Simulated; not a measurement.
# TiTeMo3: from a guess to a relaxed structure

Where does this trial cell of TiTeMo3 go when cell and atoms are let free?

Method: DFT PBE, scalar-relativistic, plane waves, PAW.

## (1) Starting point

It takes space group Pm-3m (No. 221, cubic). Conventional cell: a = 4.497 Å, b = 4.497 Å, c = 4.497 Å, α = 90.00°, β = 90.00°, γ = 90.00°. Ti (site symmetry m-3m) is surrounded by 12 Mo at 3.18 Å. Around Te (site symmetry m-3m) lie 6 Mo at 2.25 Å. Mo (site symmetry 4/mmm) is surrounded by 2 Te at 2.25 Å.

Coordinates:

```xyz
5
Lattice="4.4969 0.0000 0.0000 0.0000 4.4969 0.0000 0.0000 0.0000 4.4969" Properties=species:S:1:pos:R:3 pbc="T T T"
Ti    0.0000    0.0000    0.0000
Te    2.2485    2.2485    2.2485
Mo    0.0000    2.2485    2.2485
Mo    2.2485    0.0000    2.2485
Mo    2.2485    2.2485    0.0000
```

Recipe of the guess: species swapped into a database cell of CdNi3N (Pm-3m, No. 221), with Ti on the Cd sites, Mo on the Ni sites and Te on the N sites. The dimensions are guesses.

## (2) The guess as it stands, on a coarse mesh

input.yaml reads:

```yaml
crystal:
  lattice:
    - [4.49692448, 0.0, 0.0]
    - [0.0, 4.49692448, 0.0]
    - [0.0, 0.0, 4.49692448]
  atoms:
    - { symbol: Ti, position: [0.0, 0.0, 0.0] }
    - { symbol: Te, position: [0.5, 0.5, 0.5] }
    - { symbol: Mo, position: [0.0, 0.5, 0.5] }
    - { symbol: Mo, position: [0.5, 0.0, 0.5] }
    - { symbol: Mo, position: [0.5, 0.5, 0.0] }
basis:
  ecutwfc: 420
kpoints:
  mp_grid: { grid: [4, 4, 4] }
hamiltonian:
  xc: pbe
scf:
  occupations: { method: gaussian, width: 0.1 }
  lower_state_search: "off"
output:
  forces: true
  stress: true
  eigenvalues: true
```

Run with:

```
> dft run input.yaml --threads 1 --pin off --max-ram 2560MiB --backend cpu --events-out ev --progress --plain --runs-dir out
```

The program printed, cut to the lines that bear on the results:

```text
Warning: RAYON_NUM_THREADS=1 ignored (pool sized by the plan → 1); use --threads N
[...]
Pseudopotentials: kind: paw
Pseudopotential: Ti, paw, valence charge 12, recommended cutoff 420 eV (normal), Ti.paw
Pseudopotential: Te, paw, valence charge 16, recommended cutoff 420 eV (normal), Te.paw
Pseudopotential: Mo, paw, valence charge 14, recommended cutoff 420 eV (normal), Mo.paw
Functional definition: PBE
[...]
Crystal: 5 atoms, lattice volume = 90.938 Å³
Basis set: ecut = 420 eV, 1791 PW (Γ), exchange–correlation on 64×64×64 points (8 copies of the dense FFT grid, shifted against one another)
Bands: 42, of which v1, the nominal top of the filled ones, is band 35 counted from 1 (34 counted from 0)
[...]
SCF converged after 7 iterations
Free energy (F): -24336.153618 eV
[...]
E sigma→0 (E₀):  -24336.130052 eV
Entropy (-TS):   -0.047132 eV (-9.426 meV/atom)
Fermi energy:    16.719146 eV
[...]
--- Forces (eV/Å), atoms counted from 1 ---
  atom   1  Ti    -0.00000000     0.00000000    -0.00000000
  atom   2  Te     0.00000000    -0.00000000     0.00000000
  atom   3  Mo     0.00000000    -0.00000000     0.00000000
  atom   4  Mo     0.00000000    -0.00000000     0.00000000
  atom   5  Mo     0.00000000    -0.00000000     0.00000000
[...]
--- Stress (GPa, compression-positive) ---
       44.775041       0.000000       0.000000
        0.000000      44.775041       0.000000
        0.000000       0.000000      44.775041
  P = ⅓ Tr σ = 44.7750 GPa (447.750 kbar)
--- Band table (eV; the first three rows and the last of 10) ---
[...]
```

It took 3.5 s on 1 thread of AMD EPYC (Zen 3), shared host; peak memory 0.4 GiB.

Read-out: pressure 44.8 GPa, largest force 0.00 eV/Å, gap on this mesh none (metal). A cheap, loose relaxation comes first.

(Part 1 of 3 ends here.)
